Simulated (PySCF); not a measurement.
# C2H6OSSi: core binding energies at several levels of theory

How much do the core binding energies of C2H6OSSi (`O=S1C[SiH2]C1`) depend on the level of theory, and what does each level cost?

Computed with PySCF 2.14.0, with density-fitted response routines of our own, on a single molecule in the gas phase. Atoms count from 0, in the outputs and in this text.

### Step 1. The starting structure

11 atoms, charge 0, multiplicity 1; geometry from: PBE0-D3(BJ)/def2-SVP.

Bonds of the start (Å): O0–S1 1.50, S1–C2 1.86, C2–Si3 1.90, Si3–C4 1.90, C4–S1 1.87, C2–H5 1.10, C2–H6 1.10, Si3–H7 1.49, Si3–H8 1.49, C4–H9 1.10, C4–H10 1.10.

### Step 2. Core-electron binding energies: SCAN, X2C

The job: settings as JSON, then the geometry in Å.

```
{"job": {"kind": "xps"}, "charge": 0, "multiplicity": 1}
O      0.331316    -1.357894     1.694351
S      0.537031    -1.327160     0.208841
C     -0.977338    -0.484747    -0.479969
Si    -0.217090     1.219752    -0.144372
C      1.427708     0.276396    -0.128432
H     -1.080720    -0.725176    -1.551081
H     -1.853049    -0.852480     0.071905
H     -0.378295     2.226980    -1.236556
H     -0.603762     1.832790     1.154187
H      1.924147     0.227616    -1.111649
H      2.176272     0.423148     0.662185
```

With the program's defaults for keys left out, this is: delta-SCF UKS SCAN, pcX-2 on the ionised atom, pcseg-1 elsewhere, spin-free X2C.

Launch:

```sh
$ OMP_NUM_THREADS=1 python probes_run.py task.json out
```

The driver reads the jobs from task.json and runs them one after another.

The log of the run:

```text
ground state, core basis on atom 0 (O), 139 functions
  cycle   1  E = -844.00395076  |g| = 1.02e+00
  cycle   2  E = -841.32616169  |g| = 3.23e+00
  cycle   3  E = -844.12246107  |g| = 5.40e-01
  cycle   4  E = -844.18639201  |g| = 2.94e-01
  cycle   5  E = -844.20901374  |g| = 4.49e-02
  cycle   6  E = -844.20948204  |g| = 1.72e-02
  cycle   7  E = -844.20956450  |g| = 4.47e-03
  cycle   8  E = -844.20956900  |g| = 1.46e-03
  cycle   9  E = -844.20956941  |g| = 3.22e-04
  E(ground) = -844.26251070 Eh
hole in O 1s of atom 0
  cycle   1  E = -823.64528868  |g| = 2.23e+00
  cycle   2  E = -822.91305268  |g| = 2.35e+00
  cycle   3  E = -824.37134079  |g| = 5.46e-01
  cycle   4  E = -824.41794596  |g| = 3.58e-01
  cycle   5  E = -824.49219458  |g| = 7.43e-02
  cycle   6  E = -824.49469659  |g| = 1.96e-02
  cycle   7  E = -824.49487098  |g| = 6.23e-03
  cycle   8  E = -824.49489501  |g| = 2.25e-03
  cycle   9  E = -824.49489890  |g| = 7.05e-04
  cycle  10  E = -824.49489926  |g| = 2.53e-04
  E(ion) = -824.54991814 Eh   <S^2> = 0.7647   hole on atom = 1.000   binding energy = 536.407 eV
ground state, core basis on atom 1 (S), 150 functions
  cycle   1  E = -844.34703264  |g| = 4.11e-01
  cycle   2  E = -844.34312842  |g| = 1.56e-01
  cycle   3  E = -844.32273317  |g| = 3.45e-01
  cycle   4  E = -844.34788984  |g| = 1.92e-02
  cycle   5  E = -844.34796356  |g| = 5.15e-03
  cycle   6  E = -844.34796806  |g| = 1.04e-03
  cycle   7  E = -844.34797127  |g| = 4.71e-04
  E(ground) = -844.38823138 Eh
hole in S 1s of atom 1
  cycle   1  E = -752.01050352  |g| = 5.08e+00
  cycle   2  E = -749.51640107  |g| = 3.05e+00
  cycle   3  E = -738.08687340  |g| = 3.74e+00
  cycle   4  E = -752.33118626  |g| = 1.42e+00
  cycle   5  E = -751.93059512  |g| = 1.69e+00
  cycle   6  E = -753.16761302  |g| = 3.06e-01
  cycle   7  E = -753.20045094  |g| = 1.91e-01
  cycle   8  E = -753.21942144  |g| = 3.72e-02
  cycle   9  E = -753.21997706  |g| = 1.61e-02
  cycle  10  E = -753.22008579  |g| = 4.32e-03
  cycle  11  E = -753.22009556  |g| = 7.82e-04
  cycle  12  E = -753.22009567  |g| = 3.97e-04
  E(ion) = -753.25346474 Eh   <S^2> = 0.7523   hole on atom = 1.000   binding energy = 2479.903 eV
hole in S 2p of atom 1
  cycle   1  E = -837.58047128  |g| = 1.54e+00
  cycle   2  E = -836.32327148  |g| = 2.09e+00
  cycle   3  E = -837.83075713  |g| = 5.96e-01
  cycle   4  E = -837.97013464  |g| = 3.54e-01
  cycle   5  E = -837.98606527  |g| = 2.64e-01
  cycle   6  E = -838.01937946  |g| = 5.12e-02
  cycle   7  E = -838.02070179  |g| = 1.74e-02
  cycle   8  E = -838.02086544  |g| = 2.84e-03
  cycle   9  E = -838.02087069  |g| = 1.33e-03
  cycle  10  E = -838.02087238  |g| = 7.16e-04
  cycle  11  E = -838.02087380  |g| = 3.12e-04
  E(ion) = -838.06874852 Eh   <S^2> = 0.7546   hole on atom = 1.001   binding energy = 171.962 eV
  2p3/2 = 171.713 eV   2p1/2 = 172.958 eV
ground state, core basis on atom 2 (C), 139 functions
  cycle   1  E = -844.17727210  |g| = 7.58e-02
  cycle   2  E = -844.17628163  |g| = 8.07e-02
  cycle   3  E = -844.17768835  |g| = 3.07e-02
  cycle   4  E = -844.17781613  |g| = 1.89e-02
  cycle   5  E = -844.17789834  |g| = 2.77e-03
  cycle   6  E = -844.17790023  |g| = 6.15e-04
  cycle   7  E = -844.17790093  |g| = 1.46e-04
  E(ground) = -844.23473797 Eh
hole in C 1s of atom 2
  cycle   1  E = -832.90750792  |g| = 1.51e+00
  cycle   2  E = -831.51876019  |g| = 2.21e+00
  cycle   3  E = -833.23573769  |g| = 7.77e-01
  cycle   4  E = -833.26961452  |g| = 7.42e-01
  cycle   5  E = -833.49165195  |g| = 1.33e-01
  cycle   6  E = -833.49825429  |g| = 6.87e-02
  cycle   7  E = -833.50086065  |g| = 1.84e-02
  cycle   8  E = -833.50104133  |g| = 6.28e-03
  cycle   9  E = -833.50107347  |g| = 2.59e-03
  cycle  10  E = -833.50108328  |g| = 1.44e-03
  cycle  11  E = -833.50108494  |g| = 3.89e-04
  E(ion) = -833.55679621 Eh   <S^2> = 0.7848   hole on atom = 1.000   binding energy = 290.562 eV
ground state, core basis on atom 3 (Si), 150 functions
  cycle   1  E = -844.27135586  |g| = 2.87e-01
  cycle   2  E = -844.27137259  |g| = 3.89e-02
  cycle   3  E = -844.27108272  |g| = 4.42e-02
  cycle   4  E = -844.27141993  |g| = 2.39e-02
  cycle   5  E = -844.27154280  |g| = 5.36e-03
  cycle   6  E = -844.27155060  |g| = 5.40e-04
  cycle   7  E = -844.27155016  |g| = 8.11e-05
  E(ground) = -844.28637300 Eh
hole in Si 1s of atom 3
  cycle   1  E = -775.32839527  |g| = 4.35e+00
  cycle   2  E = -773.96551660  |g| = 2.54e+00
  cycle   3  E = -770.93236105  |g| = 2.56e+00
  cycle   4  E = -776.25723182  |g| = 4.91e-01
  cycle   5  E = -776.27818476  |g| = 4.83e-01
  cycle   6  E = -776.37602854  |g| = 1.77e-01
  cycle   7  E = -776.38932859  |g| = 3.43e-02
  cycle   8  E = -776.38979483  |g| = 2.07e-02
  cycle   9  E = -776.39003521  |g| = 6.44e-03
  cycle  10  E = -776.39005540  |g| = 7.88e-04
  cycle  11  E = -776.39005621  |g| = 2.07e-04
  E(ion) = -776.41273646 Eh   <S^2> = 0.7526   hole on atom = 1.000   binding energy = 1846.936 eV
hole in Si 2p of atom 3
  cycle   1  E = -839.98714119  |g| = 1.24e+00
  cycle   2  E = -838.41751797  |g| = 1.72e+00
  cycle   3  E = -839.69334039  |g| = 1.10e+00
  cycle   4  E = -840.27643842  |g| = 2.20e-01
  cycle   5  E = -840.29234561  |g| = 2.08e-01
  cycle   6  E = -840.31326943  |g| = 4.98e-02
  cycle   7  E = -840.31433707  |g| = 1.62e-02
  cycle   8  E = -840.31447812  |g| = 5.37e-03
  cycle   9  E = -840.31449352  |g| = 2.15e-03
  cycle  10  E = -840.31449525  |g| = 3.91e-04
  E(ion) = -840.34096946 Eh   <S^2> = 0.7528   hole on atom = 1.002   binding energy = 107.360 eV
  2p3/2 = 107.142 eV   2p1/2 = 107.765 eV
```

Wall time 33 s (1 thread of Arm Neoverse V1, shared host); peak memory 0.54 GiB.

Binding energies by hole, beside the orbital energy of the ground state; the difference holds orbital relaxation and, for a density functional, its self-interaction error:

```
       hole  stands for                                       environment  ΔSCF (eV; 2p as the shell's mean)  −ε (eV)   ⟨S²⟩
  O1s on O0          O0                                        S=O oxygen                             536.41    515.5  0.765
  S1s on S1          S1                                  sulfoxide sulfur                            2479.90   2417.6  0.752
  S2p on S1          S1                                  sulfoxide sulfur                             172.13    160.4  0.755
  C1s on C2      C2, C4                        sp3 CH2 bonded to S and Si                             290.56    274.3  0.785
Si1s on Si3         Si3  silicon bonded to 2 C, 2 H, in a 4-membered ring                            1846.94   1793.8  0.753
Si2p on Si3         Si3  silicon bonded to 2 C, 2 H, in a 4-membered ring                             107.35     96.6  0.753
```

Each hole run stands for the others of its class of like atoms.

With the spin-orbit splitting: S1 2p3/2 171.71, 2p1/2 172.96 eV; Si3 2p3/2 107.14, 2p1/2 107.77 eV. The table gives each 2p level as the mean over the whole 2p shell (two parts 2p3/2, one part 2p1/2), which differs a little from the single hole in the log.

### Step 3. X-ray photoelectron lines: B3LYP, X2C

Settings changed since step 2:

```diff
@@ -1,2 +1,2 @@
-{"job": {"kind": "xps"}, "charge": 0, "multiplicity": 1}
+{"job": {"kind": "xps", "xc": "B3LYP"}, "charge": 0, "multiplicity": 1}
 O      0.331316    -1.357894     1.694351
```

Method: delta-SCF UKS B3LYP, pcX-2 on the ionised atom, pcseg-1 elsewhere, spin-free X2C.

The log of the run:

```text
ground state, core basis on atom 0 (O), 139 functions
  cycle   1  E = -844.11635929  |g| = 9.70e-01
  cycle   2  E = -842.50588251  |g| = 2.77e+00
  cycle   3  E = -844.26946526  |g| = 3.39e-01
  cycle   4  E = -844.28985689  |g| = 2.11e-01
  cycle   5  E = -844.30145178  |g| = 2.36e-02
  cycle   6  E = -844.30158663  |g| = 6.69e-03
  cycle   7  E = -844.30160055  |g| = 1.08e-03
  cycle   8  E = -844.30159940  |g| = 2.47e-04
  E(ground) = -844.30116834 Eh
hole in O 1s of atom 0
  cycle   1  E = -823.75321855  |g| = 2.24e+00
  cycle   2  E = -823.19824238  |g| = 2.30e+00
  cycle   3  E = -824.53622514  |g| = 4.06e-01
  cycle   4  E = -824.57010316  |g| = 2.23e-01
  cycle   5  E = -824.59648301  |g| = 4.50e-02
  cycle   6  E = -824.59740361  |g| = 8.80e-03
  cycle   7  E = -824.59744183  |g| = 2.48e-03
  cycle   8  E = -824.59744756  |g| = 7.09e-04
  cycle   9  E = -824.59744795  |g| = 2.39e-04
  E(ion) = -824.59705950 Eh   <S^2> = 0.7583   hole on atom = 1.000   binding energy = 536.176 eV
ground state, core basis on atom 1 (S), 150 functions
  cycle   1  E = -844.42610922  |g| = 2.36e-01
  cycle   2  E = -844.42463629  |g| = 1.22e-01
  cycle   3  E = -844.42330036  |g| = 1.41e-01
  cycle   4  E = -844.42701793  |g| = 2.81e-02
  cycle   5  E = -844.42717981  |g| = 4.44e-03
  cycle   6  E = -844.42718547  |g| = 1.09e-03
  cycle   7  E = -844.42718332  |g| = 1.10e-04
  E(ground) = -844.42697308 Eh
hole in S 1s of atom 1
  cycle   1  E = -752.16798375  |g| = 5.14e+00
  cycle   2  E = -751.84786317  |g| = 2.61e+00
  cycle   3  E = -752.27595304  |g| = 1.52e+00
  cycle   4  E = -753.22516681  |g| = 6.06e-01
  cycle   5  E = -753.29680364  |g| = 3.88e-01
  cycle   6  E = -753.36738623  |g| = 6.59e-02
  cycle   7  E = -753.36926551  |g| = 2.76e-02
  cycle   8  E = -753.36965952  |g| = 2.00e-03
  cycle   9  E = -753.36966080  |g| = 6.85e-04
  cycle  10  E = -753.36966187  |g| = 2.33e-04
  E(ion) = -753.36945859 Eh   <S^2> = 0.7519   hole on atom = 1.000   binding energy = 2477.801 eV
hole in S 2p of atom 1
  cycle   1  E = -837.68576401  |g| = 1.53e+00
  cycle   2  E = -837.17723188  |g| = 1.69e+00
  cycle   3  E = -837.97375595  |g| = 5.83e-01
  cycle   4  E = -838.08217828  |g| = 2.90e-01
  cycle   5  E = -838.10982472  |g| = 1.15e-01
  cycle   6  E = -838.11632662  |g| = 2.73e-02
  cycle   7  E = -838.11671871  |g| = 2.55e-03
  cycle   8  E = -838.11672189  |g| = 8.02e-04
  cycle   9  E = -838.11672275  |g| = 1.88e-04
  E(ion) = -838.11651685 Eh   <S^2> = 0.7527   hole on atom = 1.001   binding energy = 171.716 eV
  2p3/2 = 171.399 eV   2p1/2 = 172.626 eV
ground state, core basis on atom 2 (C), 139 functions
  cycle   1  E = -844.27127311  |g| = 4.39e-02
  cycle   2  E = -844.27124122  |g| = 2.13e-02
  cycle   3  E = -844.27124008  |g| = 2.19e-02
  cycle   4  E = -844.27134913  |g| = 5.79e-03
  cycle   5  E = -844.27135804  |g| = 9.87e-04
  cycle   6  E = -844.27135920  |g| = 2.73e-04
  E(ground) = -844.27096577 Eh
hole in C 1s of atom 2
  cycle   1  E = -833.00674571  |g| = 1.52e+00
  cycle   2  E = -831.93098822  |g| = 2.09e+00
  cycle   3  E = -833.43906868  |g| = 6.05e-01
  cycle   4  E = -833.45397640  |g| = 5.85e-01
  cycle   5  E = -833.58897194  |g| = 7.93e-02
  cycle   6  E = -833.59152740  |g| = 3.34e-02
  cycle   7  E = -833.59212176  |g| = 7.56e-03
  cycle   8  E = -833.59215454  |g| = 2.08e-03
  cycle   9  E = -833.59215854  |g| = 9.37e-04
  cycle  10  E = -833.59216035  |g| = 4.05e-04
  E(ion) = -833.59175796 Eh   <S^2> = 0.7656   hole on atom = 1.000   binding energy = 290.596 eV
ground state, core basis on atom 3 (Si), 150 functions
  cycle   1  E = -844.33757401  |g| = 1.65e-01
  cycle   2  E = -844.33762235  |g| = 4.12e-02
  cycle   3  E = -844.33756837  |g| = 3.50e-02
  cycle   4  E = -844.33778167  |g| = 1.61e-02
  cycle   5  E = -844.33783334  |g| = 3.41e-03
  cycle   6  E = -844.33783593  |g| = 4.61e-04
  E(ground) = -844.33747520 Eh
hole in Si 1s of atom 3
  cycle   1  E = -775.43253626  |g| = 4.39e+00
  cycle   2  E = -775.38557490  |g| = 2.20e+00
  cycle   3  E = -775.94508369  |g| = 1.03e+00
  cycle   4  E = -776.32337138  |g| = 6.69e-01
  cycle   5  E = -776.47866824  |g| = 2.71e-01
  cycle   6  E = -776.51247768  |g| = 3.72e-02
  cycle   7  E = -776.51320437  |g| = 1.55e-02
  cycle   8  E = -776.51334311  |g| = 1.80e-03
  cycle   9  E = -776.51334324  |g| = 1.03e-03
  cycle  10  E = -776.51334473  |g| = 2.81e-04
  E(ion) = -776.51300707 Eh   <S^2> = 0.7519   hole on atom = 1.000   binding energy = 1845.598 eV
hole in Si 2p of atom 3
  cycle   1  E = -840.06137320  |g| = 1.23e+00
  cycle   2  E = -839.85749616  |g| = 1.17e+00
  cycle   3  E = -840.29414785  |g| = 4.53e-01
  cycle   4  E = -840.37359844  |g| = 2.16e-01
  cycle   5  E = -840.38975496  |g| = 7.86e-02
  cycle   6  E = -840.39284171  |g| = 1.41e-02
  cycle   7  E = -840.39295099  |g| = 2.22e-03
  cycle   8  E = -840.39295554  |g| = 6.19e-04
  cycle   9  E = -840.39295532  |g| = 3.07e-04
  E(ion) = -840.39260251 Eh   <S^2> = 0.7530   hole on atom = 1.002   binding energy = 107.345 eV
  2p3/2 = 107.125 eV   2p1/2 = 107.744 eV
```

It took 39 s on 1 thread of Arm Neoverse V1, shared host; peak memory 0.57 GiB.

The holes in one table. −ε is the ground-state orbital energy:

```
       hole  stands for                                       environment  ΔSCF (eV; 2p as the shell's mean)  −ε (eV)   ⟨S²⟩
  O1s on O0          O0                                        S=O oxygen                             536.18    519.7  0.758
  S1s on S1          S1                                  sulfoxide sulfur                            2477.80   2427.9  0.752
  S2p on S1          S1                                  sulfoxide sulfur                             171.81    162.8  0.753
  C1s on C2      C2, C4                        sp3 CH2 bonded to S and Si                             290.60    277.6  0.766
Si1s on Si3         Si3  silicon bonded to 2 C, 2 H, in a 4-membered ring                            1845.60   1803.4  0.752
Si2p on Si3         Si3  silicon bonded to 2 C, 2 H, in a 4-membered ring                             107.33     99.2  0.753
```

Each hole run stands for the others of its class of like atoms.

With the spin-orbit splitting: S1 2p3/2 171.40, 2p1/2 172.63 eV; Si3 2p3/2 107.12, 2p1/2 107.74 eV. The table gives each 2p level as the mean over the whole 2p shell (two parts 2p3/2, one part 2p1/2), which differs a little from the single hole in the log.

### Step 4. Core-electron binding energies: PBE0, X2C

Settings changed since step 3:

```diff
@@ -1,2 +1,2 @@
-{"job": {"kind": "xps", "xc": "B3LYP"}, "charge": 0, "multiplicity": 1}
+{"job": {"kind": "xps", "xc": "PBE0"}, "charge": 0, "multiplicity": 1}
 O      0.331316    -1.357894     1.694351
```

Level: delta-SCF UKS PBE0, pcX-2 on the ionised atom, pcseg-1 elsewhere, spin-free X2C.

The log of the run:

```text
ground state, core basis on atom 0 (O), 139 functions
  cycle   1  E = -843.66365658  |g| = 8.92e-01
  cycle   2  E = -842.56377314  |g| = 2.38e+00
  cycle   3  E = -843.80691082  |g| = 2.42e-01
  cycle   4  E = -843.81691920  |g| = 1.52e-01
  cycle   5  E = -843.82299678  |g| = 1.59e-02
  cycle   6  E = -843.82305867  |g| = 4.20e-03
  cycle   7  E = -843.82306348  |g| = 7.54e-04
  cycle   8  E = -843.82306474  |g| = 2.24e-04
  E(ground) = -843.82261239 Eh
hole in O 1s of atom 0
  cycle   1  E = -823.28944293  |g| = 2.24e+00
  cycle   2  E = -822.87375695  |g| = 2.18e+00
  cycle   3  E = -824.08346041  |g| = 3.78e-01
  cycle   4  E = -824.11712941  |g| = 1.88e-01
  cycle   5  E = -824.13569332  |g| = 3.79e-02
  cycle   6  E = -824.13634386  |g| = 7.57e-03
  cycle   7  E = -824.13637511  |g| = 2.26e-03
  cycle   8  E = -824.13637822  |g| = 7.64e-04
  cycle   9  E = -824.13637846  |g| = 2.67e-04
  E(ion) = -824.13597848 Eh   <S^2> = 0.7600   hole on atom = 1.000   binding energy = 535.701 eV
ground state, core basis on atom 1 (S), 150 functions
  cycle   1  E = -843.94807518  |g| = 2.88e-01
  cycle   2  E = -843.94609144  |g| = 1.31e-01
  cycle   3  E = -843.94343591  |g| = 1.72e-01
  cycle   4  E = -843.94912198  |g| = 2.14e-02
  cycle   5  E = -843.94921749  |g| = 3.35e-03
  cycle   6  E = -843.94921978  |g| = 7.97e-04
  cycle   7  E = -843.94921972  |g| = 1.20e-04
  E(ground) = -843.94907694 Eh
hole in S 1s of atom 1
  cycle   1  E = -751.71367632  |g| = 5.13e+00
  cycle   2  E = -751.60780147  |g| = 2.43e+00
  cycle   3  E = -752.02882580  |g| = 1.39e+00
  cycle   4  E = -752.80923417  |g| = 5.14e-01
  cycle   5  E = -752.86896885  |g| = 3.05e-01
  cycle   6  E = -752.91279566  |g| = 4.83e-02
  cycle   7  E = -752.91385380  |g| = 1.87e-02
  cycle   8  E = -752.91403044  |g| = 1.51e-03
  cycle   9  E = -752.91403201  |g| = 5.70e-04
  cycle  10  E = -752.91403144  |g| = 2.08e-04
  E(ion) = -752.91389144 Eh   <S^2> = 0.7520   hole on atom = 1.000   binding energy = 2477.194 eV
hole in S 2p of atom 1
  cycle   1  E = -837.21555015  |g| = 1.53e+00
  cycle   2  E = -836.84296497  |g| = 1.57e+00
  cycle   3  E = -837.52256959  |g| = 5.41e-01
  cycle   4  E = -837.62116113  |g| = 2.41e-01
  cycle   5  E = -837.64064221  |g| = 9.35e-02
  cycle   6  E = -837.64497414  |g| = 2.08e-02
  cycle   7  E = -837.64520322  |g| = 2.11e-03
  cycle   8  E = -837.64520475  |g| = 7.06e-04
  cycle   9  E = -837.64520573  |g| = 2.16e-04
  E(ion) = -837.64505673 Eh   <S^2> = 0.7531   hole on atom = 1.001   binding energy = 171.541 eV
  2p3/2 = 171.224 eV   2p1/2 = 172.448 eV
ground state, core basis on atom 2 (C), 139 functions
  cycle   1  E = -843.79322993  |g| = 5.90e-02
  cycle   2  E = -843.79323094  |g| = 1.70e-02
  cycle   3  E = -843.79318933  |g| = 2.14e-02
  cycle   4  E = -843.79330123  |g| = 3.95e-03
  cycle   5  E = -843.79330399  |g| = 8.72e-04
  cycle   6  E = -843.79330493  |g| = 1.39e-04
  E(ground) = -843.79289553 Eh
hole in C 1s of atom 2
  cycle   1  E = -832.54584179  |g| = 1.52e+00
  cycle   2  E = -831.67615275  |g| = 1.95e+00
  cycle   3  E = -833.00078581  |g| = 5.55e-01
  cycle   4  E = -833.03040715  |g| = 4.98e-01
  cycle   5  E = -833.12846111  |g| = 6.86e-02
  cycle   6  E = -833.13048029  |g| = 2.45e-02
  cycle   7  E = -833.13080619  |g| = 6.02e-03
  cycle   8  E = -833.13083300  |g| = 2.09e-03
  cycle   9  E = -833.13083812  |g| = 1.07e-03
  cycle  10  E = -833.13084146  |g| = 3.90e-04
  E(ion) = -833.13043227 Eh   <S^2> = 0.7712   hole on atom = 1.000   binding energy = 290.140 eV
ground state, core basis on atom 3 (Si), 150 functions
  cycle   1  E = -843.85811532  |g| = 2.09e-01
  cycle   2  E = -843.85810008  |g| = 3.60e-02
  cycle   3  E = -843.85792049  |g| = 4.18e-02
  cycle   4  E = -843.85829990  |g| = 1.22e-02
  cycle   5  E = -843.85832696  |g| = 2.85e-03
  cycle   6  E = -843.85832950  |g| = 2.93e-04
  E(ground) = -843.85794330 Eh
hole in Si 1s of atom 3
  cycle   1  E = -774.98445518  |g| = 4.39e+00
  cycle   2  E = -775.23174862  |g| = 1.98e+00
  cycle   3  E = -775.74649351  |g| = 7.73e-01
  cycle   4  E = -775.95633207  |g| = 5.01e-01
  cycle   5  E = -776.04642825  |g| = 1.98e-01
  cycle   6  E = -776.06435180  |g| = 2.12e-02
  cycle   7  E = -776.06459094  |g| = 9.38e-03
  cycle   8  E = -776.06464130  |g| = 8.80e-04
  cycle   9  E = -776.06464195  |g| = 3.51e-04
  E(ion) = -776.06428100 Eh   <S^2> = 0.7520   hole on atom = 1.000   binding energy = 1844.760 eV
hole in Si 2p of atom 3
  cycle   1  E = -839.59515878  |g| = 1.23e+00
  cycle   2  E = -839.52561907  |g| = 1.03e+00
  cycle   3  E = -839.86855787  |g| = 3.39e-01
  cycle   4  E = -839.91211354  |g| = 1.80e-01
  cycle   5  E = -839.92371781  |g| = 5.98e-02
  cycle   6  E = -839.92547481  |g| = 9.70e-03
  cycle   7  E = -839.92552973  |g| = 1.52e-03
  cycle   8  E = -839.92553083  |g| = 5.28e-04
  cycle   9  E = -839.92553186  |g| = 1.82e-04
  E(ion) = -839.92515439 Eh   <S^2> = 0.7537   hole on atom = 1.002   binding energy = 107.017 eV
  2p3/2 = 106.796 eV   2p1/2 = 107.412 eV
```

Run time: 37 s. Hardware: 1 thread of Arm Neoverse V1, shared host; peak memory 0.56 GiB.

Binding energies by hole, beside the orbital energy of the ground state; the difference holds orbital relaxation and, for a density functional, its self-interaction error:

```
       hole  stands for                                       environment  ΔSCF (eV; 2p as the shell's mean)  −ε (eV)   ⟨S²⟩
  O1s on O0          O0                                        S=O oxygen                             535.70    521.9  0.760
  S1s on S1          S1                                  sulfoxide sulfur                            2477.19   2432.5  0.752
  S2p on S1          S1                                  sulfoxide sulfur                             171.63    163.9  0.753
  C1s on C2      C2, C4                        sp3 CH2 bonded to S and Si                             290.14    279.1  0.771
Si1s on Si3         Si3  silicon bonded to 2 C, 2 H, in a 4-membered ring                            1844.76   1807.1  0.752
Si2p on Si3         Si3  silicon bonded to 2 C, 2 H, in a 4-membered ring                             107.00    100.0  0.754
```

Each hole run stands for the others of its class of like atoms.

With the spin-orbit splitting: S1 2p3/2 171.22, 2p1/2 172.45 eV; Si3 2p3/2 106.80, 2p1/2 107.41 eV. The table gives each 2p level as the mean over the whole 2p shell (two parts 2p3/2, one part 2p1/2), which differs a little from the single hole in the log.

(Continued in part 2 of 3.)
